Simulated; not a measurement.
# A Zn vacancy in chalcopyrite ZnSiAs2, 63 atoms, charge −2, part 2 of 2

PAW. The steps go on from the part before.

## Step 4: The band

Input file in.yaml:

```yaml
crystal:
  lattice:
    - [11.171326, -0.000742, -0.000198]
    - [-0.000742, 11.171326, -0.000198]
    - [-0.000193, -0.000193, 10.915712]
  atoms:
    - { symbol: Zn, position: [0.000512, 0.001160, 0.001491] }
    - { symbol: Zn, position: [0.999549, 0.500011, 0.000256] }
    - { symbol: Zn, position: [0.505744, 0.009843, 0.010880] }
    - { symbol: Zn, position: [0.494661, 0.491563, 0.008822] }
    - { symbol: Zn, position: [0.999802, 0.248934, 0.250894] }
    - { symbol: Zn, position: [0.999394, 0.748922, 0.250943] }
    - { symbol: Zn, position: [0.499685, 0.748650, 0.250736] }
    - { symbol: Zn, position: [0.251595, 0.001785, 0.752108] }
    - { symbol: Zn, position: [0.251407, 0.499041, 0.750263] }
    - { symbol: Zn, position: [0.748379, 0.000106, 0.750331] }
    - { symbol: Zn, position: [0.748933, 0.497821, 0.749826] }
    - { symbol: Zn, position: [0.257235, 0.244629, 0.492229] }
    - { symbol: Zn, position: [0.249435, 0.750067, 0.501184] }
    - { symbol: Zn, position: [0.739297, 0.254706, 0.490478] }
    - { symbol: Zn, position: [0.748641, 0.748720, 0.500106] }
    - { symbol: Si, position: [0.000291, 0.000774, 0.499355] }
    - { symbol: Si, position: [0.999743, 0.498954, 0.498270] }
    - { symbol: Si, position: [0.496245, 0.001422, 0.496301] }
    - { symbol: Si, position: [0.504204, 0.495556, 0.493388] }
    - { symbol: Si, position: [0.254263, 0.005136, 0.255181] }
    - { symbol: Si, position: [0.253181, 0.498231, 0.245982] }
    - { symbol: Si, position: [0.747206, 0.003238, 0.246028] }
    - { symbol: Si, position: [0.745270, 0.494181, 0.252139] }
    - { symbol: Si, position: [0.253736, 0.256502, 0.004708] }
    - { symbol: Si, position: [0.252245, 0.751286, 0.000966] }
    - { symbol: Si, position: [0.749932, 0.246154, 0.002067] }
    - { symbol: Si, position: [0.749754, 0.750151, 0.000241] }
    - { symbol: Si, position: [0.000461, 0.250914, 0.746453] }
    - { symbol: Si, position: [0.000269, 0.750751, 0.749733] }
    - { symbol: Si, position: [0.500242, 0.250439, 0.749385] }
    - { symbol: Si, position: [0.500644, 0.749817, 0.751925] }
    - { symbol: As, position: [0.132490, 0.125691, 0.125273] }
    - { symbol: As, position: [0.130778, 0.625636, 0.124333] }
    - { symbol: As, position: [0.625848, 0.142331, 0.141282] }
    - { symbol: As, position: [0.630391, 0.622992, 0.124490] }
    - { symbol: As, position: [0.122110, 0.125350, 0.622351] }
    - { symbol: As, position: [0.118576, 0.623483, 0.624990] }
    - { symbol: As, position: [0.618404, 0.124144, 0.623059] }
    - { symbol: As, position: [0.617924, 0.622772, 0.624216] }
    - { symbol: As, position: [0.378121, 0.361595, 0.142945] }
    - { symbol: As, position: [0.370175, 0.877339, 0.126606] }
    - { symbol: As, position: [0.869624, 0.374498, 0.124540] }
    - { symbol: As, position: [0.869251, 0.874708, 0.125327] }
    - { symbol: As, position: [0.390662, 0.127936, 0.361329] }
    - { symbol: As, position: [0.373650, 0.618750, 0.376011] }
    - { symbol: As, position: [0.872403, 0.119024, 0.375326] }
    - { symbol: As, position: [0.872497, 0.616912, 0.373505] }
    - { symbol: As, position: [0.126917, 0.380333, 0.374074] }
    - { symbol: As, position: [0.125263, 0.881130, 0.374391] }
    - { symbol: As, position: [0.606070, 0.366796, 0.353541] }
    - { symbol: As, position: [0.625214, 0.880590, 0.374520] }
    - { symbol: As, position: [0.124528, 0.369217, 0.874378] }
    - { symbol: As, position: [0.125311, 0.869715, 0.875360] }
    - { symbol: As, position: [0.624726, 0.368316, 0.876929] }
    - { symbol: As, position: [0.622780, 0.872079, 0.878760] }
    - { symbol: As, position: [0.380930, 0.374907, 0.622507] }
    - { symbol: As, position: [0.380508, 0.874734, 0.626362] }
    - { symbol: As, position: [0.876917, 0.372707, 0.620037] }
    - { symbol: As, position: [0.879884, 0.875002, 0.624423] }
    - { symbol: As, position: [0.375900, 0.132379, 0.878097] }
    - { symbol: As, position: [0.376528, 0.628030, 0.877792] }
    - { symbol: As, position: [0.876284, 0.130214, 0.872916] }
    - { symbol: As, position: [0.874187, 0.630371, 0.873865] }
  symmetry: { detect: false }
kpoints:
  mp_grid: { grid: [1, 1, 1], shift: [0.25, 0.25, 0.25] }
hamiltonian:
  xc: pbesol
total_charge: -2
scf:
  occupations: { method: fermi_dirac, width: 0.01 }
neb:
  images: 5
  f_tol: 0.06
  max_iterations: 90
  relax_end_points: true
  final_atoms:
    - { symbol: Zn, position: [0.000512, 0.001160, 0.001491] }
    - { symbol: Zn, position: [0.999549, 0.500011, 0.000256] }
    - { symbol: Zn, position: [0.505744, 0.009843, 0.010880] }
    - { symbol: Zn, position: [0.494661, 0.491563, 0.008822] }
    - { symbol: Zn, position: [0.999802, 0.248934, 0.250894] }
    - { symbol: Zn, position: [0.999394, 0.748922, 0.250943] }
    - { symbol: Zn, position: [0.499685, 0.748650, 0.250736] }
    - { symbol: Zn, position: [0.251595, 0.001785, 0.752108] }
    - { symbol: Zn, position: [0.251407, 0.499041, 0.750263] }
    - { symbol: Zn, position: [0.748379, 0.000106, 0.750331] }
    - { symbol: Zn, position: [0.748933, 0.497821, 0.749826] }
    - { symbol: Zn, position: [0.500000, 0.250000, 0.250000] }
    - { symbol: Zn, position: [0.249435, 0.750067, 0.501184] }
    - { symbol: Zn, position: [0.739297, 0.254706, 0.490478] }
    - { symbol: Zn, position: [0.748641, 0.748720, 0.500106] }
    - { symbol: Si, position: [0.000291, 0.000774, 0.499355] }
    - { symbol: Si, position: [0.999743, 0.498954, 0.498270] }
    - { symbol: Si, position: [0.496245, 0.001422, 0.496301] }
    - { symbol: Si, position: [0.504204, 0.495556, 0.493388] }
    - { symbol: Si, position: [0.254263, 0.005136, 0.255181] }
    - { symbol: Si, position: [0.253181, 0.498231, 0.245982] }
    - { symbol: Si, position: [0.747206, 0.003238, 0.246028] }
    - { symbol: Si, position: [0.745270, 0.494181, 0.252139] }
    - { symbol: Si, position: [0.253736, 0.256502, 0.004708] }
    - { symbol: Si, position: [0.252245, 0.751286, 0.000966] }
    - { symbol: Si, position: [0.749932, 0.246154, 0.002067] }
    - { symbol: Si, position: [0.749754, 0.750151, 0.000241] }
    - { symbol: Si, position: [0.000461, 0.250914, 0.746453] }
    - { symbol: Si, position: [0.000269, 0.750751, 0.749733] }
    - { symbol: Si, position: [0.500242, 0.250439, 0.749385] }
    - { symbol: Si, position: [0.500644, 0.749817, 0.751925] }
    - { symbol: As, position: [0.132490, 0.125691, 0.125273] }
    - { symbol: As, position: [0.130778, 0.625636, 0.124333] }
    - { symbol: As, position: [0.625848, 0.142331, 0.141282] }
    - { symbol: As, position: [0.630391, 0.622992, 0.124490] }
    - { symbol: As, position: [0.122110, 0.125350, 0.622351] }
    - { symbol: As, position: [0.118576, 0.623483, 0.624990] }
    - { symbol: As, position: [0.618404, 0.124144, 0.623059] }
    - { symbol: As, position: [0.617924, 0.622772, 0.624216] }
    - { symbol: As, position: [0.378121, 0.361595, 0.142945] }
    - { symbol: As, position: [0.370175, 0.877339, 0.126606] }
    - { symbol: As, position: [0.869624, 0.374498, 0.124540] }
    - { symbol: As, position: [0.869251, 0.874708, 0.125327] }
    - { symbol: As, position: [0.390662, 0.127936, 0.361329] }
    - { symbol: As, position: [0.373650, 0.618750, 0.376011] }
    - { symbol: As, position: [0.872403, 0.119024, 0.375326] }
    - { symbol: As, position: [0.872497, 0.616912, 0.373505] }
    - { symbol: As, position: [0.126917, 0.380333, 0.374074] }
    - { symbol: As, position: [0.125263, 0.881130, 0.374391] }
    - { symbol: As, position: [0.606070, 0.366796, 0.353541] }
    - { symbol: As, position: [0.625214, 0.880590, 0.374520] }
    - { symbol: As, position: [0.124528, 0.369217, 0.874378] }
    - { symbol: As, position: [0.125311, 0.869715, 0.875360] }
    - { symbol: As, position: [0.624726, 0.368316, 0.876929] }
    - { symbol: As, position: [0.622780, 0.872079, 0.878760] }
    - { symbol: As, position: [0.380930, 0.374907, 0.622507] }
    - { symbol: As, position: [0.380508, 0.874734, 0.626362] }
    - { symbol: As, position: [0.876917, 0.372707, 0.620037] }
    - { symbol: As, position: [0.879884, 0.875002, 0.624423] }
    - { symbol: As, position: [0.375900, 0.132379, 0.878097] }
    - { symbol: As, position: [0.376528, 0.628030, 0.877792] }
    - { symbol: As, position: [0.876284, 0.130214, 0.872916] }
    - { symbol: As, position: [0.874187, 0.630371, 0.873865] }
```

The run is started by

```
$ dft run in.yaml --threads 8 --pin off --max-ram 118750MiB --runs-dir r --events-out ev --progress --plain --backend cuda --devices 0, --max-vram 170GiB
```

The log of this run was not kept. Its report gave:

```tsv
item	value
plane waves	26601
k points	1
bands	436
electrons	726
SCF iterations of the last step	6
free energy (eV)	-213166.6219
E at zero smearing (eV)	-213166.6219
Fermi energy (eV)	8.392
largest force (eV/Å)	0.036 on atom 20
```

It took 45 s on 1 × NVIDIA GB200 with 8 threads of Arm Neoverse-V2, shared host; peak host memory 3 GiB.

Images of the final band:

```tsv
image	path (Å)	energy (eV)	Zn12: x	y	z (Å)
0	0.00	0.000	2.873	2.732	5.373
1	0.93	0.436	3.356	2.961	4.855
2	1.86	0.986	3.918	3.248	4.257
3	2.79	1.147	4.596	3.318	3.749
4	3.45	0.949	4.901	3.225	3.431
5	4.10	0.272	5.216	2.981	3.106
6	4.75	0.000	5.491	2.733	2.827
```

At the highest image the nearest atoms to Zn12 are As44 at 2.34 Å, As40 at 2.49 Å, As50 at 2.52 Å, As56 at 2.92 Å, Si19 at 3.08 Å.

The barrier read from these images is 1.15 eV, at the single k point (¼, ¼, ¼) in a cell of 63 atoms.

## Step 5: Single point with HSE06

Input file in.yaml:

```yaml
crystal:
  lattice:
    - [11.171326, -0.000742, -0.000198]
    - [-0.000742, 11.171326, -0.000198]
    - [-0.000193, -0.000193, 10.915712]
  atoms:
    - { symbol: Zn, position: [0.000173, 0.998480, 0.000711] }
    - { symbol: Zn, position: [0.997656, 0.497560, 0.000869] }
    - { symbol: Zn, position: [0.502778, 0.010449, 0.012987] }
    - { symbol: Zn, position: [0.499362, 0.492891, 0.005248] }
    - { symbol: Zn, position: [0.004600, 0.254827, 0.260153] }
    - { symbol: Zn, position: [0.993251, 0.752976, 0.252618] }
    - { symbol: Zn, position: [0.497890, 0.752227, 0.250874] }
    - { symbol: Zn, position: [0.243547, 0.010889, 0.745678] }
    - { symbol: Zn, position: [0.252139, 0.488596, 0.738787] }
    - { symbol: Zn, position: [0.748048, 0.997343, 0.753876] }
    - { symbol: Zn, position: [0.748175, 0.496852, 0.752616] }
    - { symbol: Zn, position: [0.411432, 0.297087, 0.343436] }
    - { symbol: Zn, position: [0.248365, 0.750304, 0.504086] }
    - { symbol: Zn, position: [0.745943, 0.247954, 0.500477] }
    - { symbol: Zn, position: [0.755178, 0.744322, 0.502900] }
    - { symbol: Si, position: [0.002409, 0.005154, 0.506404] }
    - { symbol: Si, position: [0.003283, 0.493376, 0.497188] }
    - { symbol: Si, position: [0.503109, 0.990424, 0.501575] }
    - { symbol: Si, position: [0.498758, 0.504721, 0.506498] }
    - { symbol: Si, position: [0.246370, 0.995831, 0.250586] }
    - { symbol: Si, position: [0.238527, 0.509805, 0.250238] }
    - { symbol: Si, position: [0.743417, 0.004689, 0.250099] }
    - { symbol: Si, position: [0.746390, 0.496308, 0.249018] }
    - { symbol: Si, position: [0.249543, 0.250638, 0.003622] }
    - { symbol: Si, position: [0.249852, 0.747285, 0.994419] }
    - { symbol: Si, position: [0.749920, 0.242287, 0.002251] }
    - { symbol: Si, position: [0.749062, 0.750568, 0.001524] }
    - { symbol: Si, position: [0.004423, 0.245432, 0.743892] }
    - { symbol: Si, position: [0.999651, 0.749794, 0.750488] }
    - { symbol: Si, position: [0.495397, 0.253037, 0.744113] }
    - { symbol: Si, position: [0.497639, 0.750440, 0.756794] }
    - { symbol: As, position: [0.127952, 0.124950, 0.127626] }
    - { symbol: As, position: [0.121890, 0.632711, 0.121395] }
    - { symbol: As, position: [0.621227, 0.143523, 0.143287] }
    - { symbol: As, position: [0.628261, 0.624441, 0.125444] }
    - { symbol: As, position: [0.130572, 0.140327, 0.607361] }
    - { symbol: As, position: [0.116933, 0.621660, 0.625270] }
    - { symbol: As, position: [0.617504, 0.121063, 0.626612] }
    - { symbol: As, position: [0.618846, 0.628072, 0.630727] }
    - { symbol: As, position: [0.361692, 0.378662, 0.137383] }
    - { symbol: As, position: [0.365783, 0.873203, 0.121244] }
    - { symbol: As, position: [0.869148, 0.371618, 0.126471] }
    - { symbol: As, position: [0.864962, 0.878160, 0.126708] }
    - { symbol: As, position: [0.411239, 0.087566, 0.338067] }
    - { symbol: As, position: [0.372872, 0.622808, 0.375908] }
    - { symbol: As, position: [0.874097, 0.118533, 0.376477] }
    - { symbol: As, position: [0.874562, 0.612701, 0.374916] }
    - { symbol: As, position: [0.141674, 0.376249, 0.385012] }
    - { symbol: As, position: [0.120840, 0.879792, 0.379215] }
    - { symbol: As, position: [0.618067, 0.381548, 0.378343] }
    - { symbol: As, position: [0.631305, 0.872303, 0.378187] }
    - { symbol: As, position: [0.124244, 0.367961, 0.874444] }
    - { symbol: As, position: [0.125798, 0.870761, 0.871600] }
    - { symbol: As, position: [0.624116, 0.364328, 0.875776] }
    - { symbol: As, position: [0.620210, 0.872048, 0.882854] }
    - { symbol: As, position: [0.371519, 0.359437, 0.599881] }
    - { symbol: As, position: [0.377222, 0.875515, 0.631579] }
    - { symbol: As, position: [0.879517, 0.373177, 0.625122] }
    - { symbol: As, position: [0.880481, 0.875045, 0.626491] }
    - { symbol: As, position: [0.375198, 0.132095, 0.876628] }
    - { symbol: As, position: [0.372927, 0.619980, 0.872709] }
    - { symbol: As, position: [0.877867, 0.128704, 0.872855] }
    - { symbol: As, position: [0.873377, 0.630345, 0.875475] }
  symmetry: { detect: false }
kpoints:
  mp_grid: { grid: [1, 1, 1], shift: [0.25, 0.25, 0.25] }
hamiltonian:
  xc: hse06
total_charge: -2
scf:
  occupations: { method: fermi_dirac, width: 0.01 }
output:
  forces: true
  eigenvalues: true
  populations: true
  charged_corrections: { epsilon: 12 }
  eigenstates: { kpoints: [[0.25, 0.25, 0.25]], e_range: [-6.0, 6.0], localisation: true }
```

The run is started by

```
$ dft run in.yaml --threads 8 --pin off --max-ram 118750MiB --runs-dir r --events-out ev --progress --plain --backend cuda --devices 0, --max-vram 170GiB
```

Only the run's report was kept, not its log:

```tsv
item	value
plane waves	26601
k points	1
bands	436
electrons	726
SCF iterations	28
outer exchange loops	3
free energy (eV)	-215395.0744
E at zero smearing (eV)	-215395.0744
Fermi energy (eV)	8.482
largest force (eV/Å)	0.314 on atom 61
monopole term (eV)	0.614
```

Run time: 31 s. Hardware: 1 × NVIDIA GB200 with 8 threads of Arm Neoverse-V2, shared host; peak host memory 4.7 GiB.

Top filled level 7.508 eV, lowest empty level 9.457 eV: 1.95 eV apart at the single k point (¼, ¼, ¼). This point lies off Γ, so the spacing can exceed the gap by much.

Frontier states and how far they spread:

```tsv
level (eV)	spin	filling	atoms sharing it	main element	its share	largest atom
-0.45	both	2.00	46.6	As	0.70	–
-0.28	both	2.00	37.2	As	0.71	–
0.00	both	2.00	9.8	As	0.73	As44 (0.29)
1.95	both	0.00	37.2	As	0.43	–
2.07	both	0.00	56.6	As	0.46	–
2.17	both	0.00	52.9	As	0.44	–
2.21	both	0.00	53.1	As	0.47	–
2.38	both	0.00	48.2	As	0.46	–
```

## Step 6: What came out

The summary covers parts 1 to 2.

| level | time | top filled to lowest empty (eV) |
| --- | --- | --- |
| PBEsol, relaxation | 4.4 s (GPU) | 1.45 |
| HSE06 | 31 s (GPU) | 2.24 |
| HSE06, at the band's top | 31 s (GPU) | 1.95 |

| quantity | value |
| --- | --- |
| relaxation | 5 recorded steps, 1.16 eV gained |
| largest shift | 0.37 Å (As50) |
| barrier forwards, backwards | 1.15, 1.15 eV |
| jump | Zn by 3.65 Å |
| band iterations | 14 |
| top less start by HSE06 | 1.26 eV |

**Reading.** Relaxation gains 1.16 eV, with shifts up to 0.37 Å (As50). The PBEsol barrier is 1.15 eV forwards and 1.15 eV back, about 44 times kT at 300 K, without charge corrections. The cell's size and k points aren't converged for it. The top is a first-order saddle. On the same two geometries HSE06 gives 1.26 eV. At the same k points, PBEsol gives a spacing 0.79 eV smaller than the 2.24 eV of HSE06. In a defect cell this spacing can involve defect levels, so it need not be the gap. No spin–orbit coupling is included; with elements this heavy it would shift the edges.
